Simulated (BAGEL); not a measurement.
# GeH4S (SMILES [SH][GeH3]): HF/6-31G(d) (density fitting with qzvpp-jkfit, spherical functions)

Aim: the vertical ionisation energy of GeH4S at HF/6-31G* (density fitting with qzvpp-jkfit, spherical functions), from 2 runs. 

Program for the calculation: BAGEL 1.2.2.

2 further runs of the same task are left out: 2 that didn't finish.

## (1) Starting point

The species is GeH4S (6 atoms), meant as a singlet with charge 0. As SMILES, `[SH][GeH3]`. The shape is that of a PBE0-D4/def2-TZVP optimisation.

Bond lengths: S1–Ge2 2.224 Å, S1–H3 1.343 Å, Ge2–H4 1.536 Å, Ge2–H5 1.536 Å, Ge2–H6 1.533 Å. Angles: S1–Ge2–H4 110.4°, S1–Ge2–H5 110.4°, S1–Ge2–H6 104.8°, Ge2–S1–H3 94.6°, H4–Ge2–H5 109.8°, H4–Ge2–H6 110.6°, H5–Ge2–H6 110.6°.

## (2) The energy at HF/6-31G(d) (density fitting with qzvpp-jkfit, spherical functions)

The input, input.json:

```json
{ "bagel" : [

{
  "title" : "molecule",
  "basis" : "6-31gs.json",
  "df_basis" : "qzvpp-jkfit",
  "angstrom" : true,
  "geometry" : [
    { "atom" : "S", "xyz" : [    0.843400,   -1.117400,    1.012200 ] },
    { "atom" : "Ge", "xyz" : [   -0.180000,    0.501500,   -0.118600 ] },
    { "atom" : "H", "xyz" : [    0.574500,   -2.069200,    0.103800 ] },
    { "atom" : "H", "xyz" : [   -1.667600,    0.166300,   -0.305900 ] },
    { "atom" : "H", "xyz" : [    0.485600,    0.702400,   -1.488700 ] },
    { "atom" : "H", "xyz" : [   -0.013600,    1.752500,    0.751000 ] }
  ]
},
{
  "title" : "hf"
},
{
  "title" : "print",
  "file" : "orbitals.molden",
  "orbitals" : true
}

]}
```

The basis set 6-31G* is read from a file made from the Basis Set Exchange's data (not shown).

The run is started by

```bash
$ BAGEL_NUM_THREADS=1 BAGEL input.json > input.out
```

Standard output:

```text
* using 1 threads per process

  ===============================================================
  ===============================================================

  *** Geometry ***

  { "atom" : "S", "xyz" : [      1.593795,     -2.111580,      1.912781 ] },
  { "atom" : "Ge", "xyz" : [     -0.340151,      0.947698,     -0.224122 ] },
  { "atom" : "H", "xyz" : [      1.085648,     -3.910221,      0.196154 ] },
  { "atom" : "H", "xyz" : [     -3.151307,      0.314261,     -0.578067 ] },
  { "atom" : "H", "xyz" : [      0.917651,      1.327344,     -2.813235 ] },
  { "atom" : "H", "xyz" : [     -0.025700,      3.311745,      1.419184 ] },

  Number of auxiliary basis functions:      466

  Since a DF basis is specified, we compute 2- and 3-index integrals:
    o Being stored without compression. Storage requirement is 0.013 GB

  Number of basis functions:       58
  Number of electrons      :       52

    * METHOD: MOLECULE                             0.21

  *** RHF ***

  === Nuclear Repulsion ===
   176.8637763218

      * DIIS with orbital gradients will be used.

  === RHF iteration (6-31gs.json) ===
      0      -2474.88669023          0.00831869           0.05
      1      -2474.91795588          0.00279795           0.05
      2      -2474.92090374          0.00118168           0.05
      3      -2474.92136155          0.00027903           0.05
      4      -2474.92138699          0.00005867           0.05
      5      -2474.92138978          0.00001175           0.05
      6      -2474.92138990          0.00000376           0.05
      7      -2474.92138992          0.00000083           0.05
      8      -2474.92138992          0.00000016           0.05
      9      -2474.92138992          0.00000007           0.05
     10      -2474.92138992          0.00000002           0.05
     11      -2474.92138992          0.00000001           0.05
    * SCF iteration converged.

    * Permanent dipole moment:
           (    0.365418,    -0.186571,     0.577653) a.u.

    * METHOD: HF                                   0.76

    * METHOD: PRINT                                0.01

  ===============================================================
```

Wall time 1.1 s (1 thread of Arm Neoverse V1, shared host).

## (3) The doublet cation

The input, calc.json:

```json
{ "bagel": [

{
  "title": "molecule",
  "basis": "6-31gs.json",
  "df_basis": "qzvpp-jkfit",
  "angstrom": "true",
  "geometry": [
    { "atom": "S", "xyz": [       0.843400,      -1.117400,       1.012200 ] },
    { "atom": "Ge", "xyz": [      -0.180000,       0.501500,      -0.118600 ] },
    { "atom": "H", "xyz": [       0.574500,      -2.069200,       0.103800 ] },
    { "atom": "H", "xyz": [      -1.667600,       0.166300,      -0.305900 ] },
    { "atom": "H", "xyz": [       0.485600,       0.702400,      -1.488700 ] },
    { "atom": "H", "xyz": [      -0.013600,       1.752500,       0.751000 ] }
  ]
},

{ "title": "uhf", "charge": 1, "nopen": 1 },

{ "title": "print", "file": "orbitals.molden", "orbitals": "true" }

]}
```

The basis set 6-31G* is read from a file made from the Basis Set Exchange's data (not shown).

The run is started by

```bash
$ BAGEL_NUM_THREADS=1 BAGEL calc.json > calc.out
```

Standard output:

```text
* using 1 threads per process

  ===============================================================
  ===============================================================

  *** Geometry ***

  { "atom" : "S", "xyz" : [      1.593795,     -2.111580,      1.912781 ] },
  { "atom" : "Ge", "xyz" : [     -0.340151,      0.947698,     -0.224122 ] },
  { "atom" : "H", "xyz" : [      1.085648,     -3.910221,      0.196154 ] },
  { "atom" : "H", "xyz" : [     -3.151307,      0.314261,     -0.578067 ] },
  { "atom" : "H", "xyz" : [      0.917651,      1.327344,     -2.813235 ] },
  { "atom" : "H", "xyz" : [     -0.025700,      3.311745,      1.419184 ] },

  Number of auxiliary basis functions:      466

  Since a DF basis is specified, we compute 2- and 3-index integrals:
    o Being stored without compression. Storage requirement is 0.013 GB

  Number of basis functions:       58
  Number of electrons      :       52

    * METHOD: MOLECULE                             0.21

  *** Open-shell HF ***

  === Nuclear Repulsion ===
   176.8637763218

      * DIIS with orbital gradients will be used.

  === UHF iteration (6-31gs.json) ===
      0      -2474.52618670          0.02032990           0.10
      1      -2474.59193820          0.00712747           0.10
      2      -2474.60008909          0.00327913           0.10
      3      -2474.60179446          0.00150197           0.10
      4      -2474.60259030          0.00045651           0.10
      5      -2474.60269803          0.00014273           0.10
      6      -2474.60272913          0.00002791           0.10
      7      -2474.60273605          0.00001120           0.10
      8      -2474.60273923          0.00000527           0.10
      9      -2474.60274040          0.00000242           0.10
     10      -2474.60274065          0.00000103           0.09
     11      -2474.60274067          0.00000041           0.10
     12      -2474.60274067          0.00000010           0.10
     13      -2474.60274067          0.00000006           0.10
     14      -2474.60274067          0.00000004           0.10
     15      -2474.60274067          0.00000002           0.10
     16      -2474.60274067          0.00000001           0.10
     17      -2474.60274067          0.00000001           0.10
    * SCF iteration converged.

    * S^2 (UHF) is 0.7615

    * Permanent dipole moment:
           (   -0.367969,     1.134940,    -0.160028) a.u.

    * METHOD: UHF                                  1.97

    * METHOD: PRINT                                0.01

  ===============================================================
```

Run time: 2.3 s. Hardware: 1 thread of Arm Neoverse V1, shared host.

## (4) Summary of results

At HF/6-31G* (density fitting with qzvpp-jkfit, spherical functions):

```
                                          quantity           value
                       singlet GeH4S: total energy  -2474.92139 Eh
                      singlet GeH4S: dipole moment          1.80 D
                        singlet GeH4S: HOMO energy       -10.10 eV
                        singlet GeH4S: LUMO energy         2.92 eV
                      singlet GeH4S: HOMO–LUMO gap        13.01 eV
                      doublet cation: total energy  -2474.60274 Eh
                              doublet cation: ⟨S²⟩           0.761
vertical ionisation energy (to the doublet cation)        8.671 eV
```

**Reading.** The vertical ionisation energy comes to 8.67 eV (200 kcal/mol). −ε(HOMO) before ionisation, 10.10 eV, is 1.43 eV above this ionisation energy.
